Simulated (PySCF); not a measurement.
**One shape, several levels: C3H3BN2 (SMILES CB(C#N)C#N)**

We compute a comparison of 6 runs (BHLYP/def2-SVP, M06-L/def2-SVP, SVWN5/def2-SVP, TPSS/def2-SVP, revPBE/def2-SVP, wB97X/def2-SVP) of C3H3BN2. Input form: a Python script.

Program for the calculation: PySCF 2.14.0.

## (1) The system as given

C3H3BN2: 9 atoms, total charge 0, spin state singlet. SMILES: `CB(C#N)C#N`. The coordinates come from a PBE0-D4/def2-TZVP relaxation.

Bond lengths: C1–B2 1.544 Å, B2–C3 1.532 Å, C3–N4 1.152 Å, B2–C5 1.532 Å, C5–N6 1.152 Å, C1–H7 1.102 Å, C1–H8 1.090 Å, C1–H9 1.090 Å. Some angles: C1–B2–C3 121.5°, C1–B2–C5 121.5°, C3–B2–C5 116.9°, B2–C3–N4 178.2°, B2–C5–N6 178.3°, B2–C1–H7 105.6°, B2–C1–H8 113.4°, B2–C1–H9 113.5°, H7–C1–H8 106.3°, H7–C1–H9 106.4°.

## (2) A single-point energy at BHLYP/def2-SVP (run 1)

input.py reads:

```python
# CB(C#N)C#N
from pyscf import gto, dft

mol = gto.Mole()
mol.atom = '''
C     -0.744552    -1.097742     1.861758
B      0.305191     0.299333    -0.474321
C      1.564693    -1.131946    -2.653364
N      2.508422    -2.264837    -4.256230
C      0.041952     3.167748    -0.768174
N     -0.179146     5.328461    -0.927100
H     -2.709678    -1.594362     1.379878
H      0.220531    -2.874840     2.256522
H     -0.840361     0.080880     3.548906
'''
mol.unit = 'bohr'
mol.verbose = 4
mol.max_memory = 1860
mol.basis = 'def2-svp'
mol.build()

mf = dft.RKS(mol)
mf.xc = 'bhandhlyp'
mf.grids.level = 5
mf.conv_tol = 1e-10
mf.kernel()
if not mf.converged:
    mf = mf.newton().run(mf.mo_coeff, mf.mo_occ)

e_tot = mf.e_tot
print(f'total energy: {e_tot:.8f} hartree')
```

Launch:

```sh
$ OMP_NUM_THREADS=1 python input.py
```

The program printed:

```text
<dir> SyntaxWarning: invalid escape sequence '\W'
  S = {(paw_set(r)[0], bool(re.search(r"spin_orbit\W+true|paw_fr", str((r.get("files") or {}).get("input") or "")) or re.search("(?i)spin.orbit\W+(value\W+)?(true|yes)|value\W+spin-orbit", json.dumps(r.get("inputs"), default=str)))) for r in records}

PySCF version 2.14.0

[... 81 lines left out ...]
converged SCF energy = -250.124636907097
total energy: -250.12463691 hartree
```

Wall time 15 s (1 thread of Intel Xeon 6975P-C (Granite Rapids), shared host); peak memory 0.51 GiB.

## (3) The energy at M06-L/def2-SVP (run 2)

calc.py reads:

```python
from pyscf import gto, dft

molecule = gto.Mole()
molecule.atom = '''
C     -0.394000    -0.580900     0.985200
B      0.161500     0.158400    -0.251000
C      0.828000    -0.599000    -1.404100
N      1.327400    -1.198500    -2.252300
C      0.022200     1.676300    -0.406500
N     -0.094800     2.819700    -0.490600
H     -1.433900    -0.843700     0.730200
H      0.116700    -1.521300     1.194100
H     -0.444700     0.042800     1.878000
'''
molecule.charge = 0
molecule.max_memory = 1860
molecule.basis = 'def2-svp'
molecule.verbose = 4
molecule.build()

myscf = dft.RKS(molecule)
myscf.xc = 'm06-l'
myscf.grids.level = 5
myscf.conv_tol = 1e-10
myscf.kernel()
if not myscf.converged:
    myscf = myscf.newton().run(myscf.mo_coeff, myscf.mo_occ)

e_final = myscf.e_tot
print('E = %.10f Eh' % e_final)
```

Launch:

```sh
$ OMP_NUM_THREADS=1 python calc.py
```

The program printed:

```text
<dir> SyntaxWarning: invalid escape sequence '\W'
  S = {(paw_set(r)[0], bool(re.search(r"spin_orbit\W+true|paw_fr", str((r.get("files") or {}).get("input") or "")) or re.search("(?i)spin.orbit\W+(value\W+)?(true|yes)|value\W+spin-orbit", json.dumps(r.get("inputs"), default=str)))) for r in records}

PySCF version 2.14.0

[... 79 lines left out ...]
converged SCF energy = -250.245640995006
E = -250.2456409950 Eh
```

Run time: 26 s. Hardware: 1 thread of Intel Xeon 6975P-C (Granite Rapids), shared host; peak memory 0.56 GiB.

Run 3 isn't shown in full; the table further down has it.

## (4) The energy at TPSS/def2-SVP (run 4)

calc.py reads:

```python
from pyscf import gto, dft

mol = gto.Mole()
mol.atom = '''
C     -0.394000    -0.580900     0.985200
B      0.161500     0.158400    -0.251000
C      0.828000    -0.599000    -1.404100
N      1.327400    -1.198500    -2.252300
C      0.022200     1.676300    -0.406500
N     -0.094800     2.819700    -0.490600
H     -1.433900    -0.843700     0.730200
H      0.116700    -1.521300     1.194100
H     -0.444700     0.042800     1.878000
'''
mol.spin = 0
mol.verbose = 3
mol.max_memory = 1860
mol.charge = 0
mol.basis = 'def2-svp'
mol.build()

mf = dft.RKS(mol)
mf.xc = 'tpss'
mf.conv_tol = 1e-10
mf.grids.level = 5
mf.kernel()
if not mf.converged:
    mf = mf.newton().run(mf.mo_coeff, mf.mo_occ)

etot = mf.e_tot
print('E(%s) = %.9f' % ('TPSS', etot))
```

Launch:

```sh
$ OMP_NUM_THREADS=1 python calc.py
```

The program printed:

```text
<dir> SyntaxWarning: invalid escape sequence '\W'
  S = {(paw_set(r)[0], bool(re.search(r"spin_orbit\W+true|paw_fr", str((r.get("files") or {}).get("input") or "")) or re.search("(?i)spin.orbit\W+(value\W+)?(true|yes)|value\W+spin-orbit", json.dumps(r.get("inputs"), default=str)))) for r in records}
converged SCF energy = -250.320474530859
E(TPSS) = -250.320474531
```

It took 26 s on 1 thread of Intel Xeon 6975P-C (Granite Rapids), shared host; peak memory 0.56 GiB.

Run 5 isn't shown in full; the table further down has it.

## (5) A single-point energy at wB97X/def2-SVP (run 6)

run.py reads:

```python
from pyscf import gto, dft

mol = gto.M(
    atom='''
C     -0.744552    -1.097742     1.861758
B      0.305191     0.299333    -0.474321
C      1.564693    -1.131946    -2.653364
N      2.508422    -2.264837    -4.256230
C      0.041952     3.167748    -0.768174
N     -0.179146     5.328461    -0.927100
H     -2.709678    -1.594362     1.379878
H      0.220531    -2.874840     2.256522
H     -0.840361     0.080880     3.548906
''',
    max_memory=1860,
    verbose=4,
    charge=0,
    unit='bohr',
    basis='def2-svp',
)

ks = dft.RKS(mol, xc='wb97x')
ks.grids.level = 5
ks.conv_tol = 1e-10
ks.kernel()
if not ks.converged:
    ks = ks.newton().run(ks.mo_coeff, ks.mo_occ)

e_final = ks.e_tot
print('Final energy', e_final)
```

Launch:

```sh
$ OMP_NUM_THREADS=1 python run.py
```

The program printed:

```text
<dir> SyntaxWarning: invalid escape sequence '\W'
  S = {(paw_set(r)[0], bool(re.search(r"spin_orbit\W+true|paw_fr", str((r.get("files") or {}).get("input") or "")) or re.search("(?i)spin.orbit\W+(value\W+)?(true|yes)|value\W+spin-orbit", json.dumps(r.get("inputs"), default=str)))) for r in records}

PySCF version 2.14.0

[... 80 lines left out ...]
converged SCF energy = -250.201016822378
Final energy -250.20101682237768
```

Wall time 22 s (1 thread of Intel Xeon 6975P-C (Granite Rapids), shared host); peak memory 0.51 GiB.

## (6) The series

```
run            level  energy (Eh)  dipole moment (D)  HOMO energy (eV)  LUMO energy (eV)  wall time
  1   BHLYP/def2-SVP  -250.124637               3.58            -11.44             -2.61       15 s
  2   M06-L/def2-SVP  -250.245641               3.63             -9.00             -4.19       26 s
  3   SVWN5/def2-SVP  -248.030270               3.59             -8.77             -4.74      8.4 s
  4    TPSS/def2-SVP  -250.320475               3.45             -8.71             -4.37       26 s
  5  revPBE/def2-SVP  -250.208722               3.45             -8.56             -4.39       14 s
  6   wB97X/def2-SVP  -250.201017               3.57            -12.62             -1.42       22 s
```

## (7) Summary of results

```
            quantity          value
 run 6: total energy  -250.20102 Eh
run 6: dipole moment         3.57 D
  run 6: HOMO energy      -12.62 eV
  run 6: LUMO energy       -1.42 eV
run 6: HOMO–LUMO gap       11.20 eV
```

**Reading.** The dipole moment (its size) runs from 3.45 D (revPBE/def2-SVP) to 3.63 D (M06-L/def2-SVP). The HOMO–LUMO gap runs from 4.04 eV (SVWN5/def2-SVP) to 11.20 eV (wB97X/def2-SVP). Totals of different functionals can't be ranked against each other. All runs together took 1.9 min, the longest 26 s.
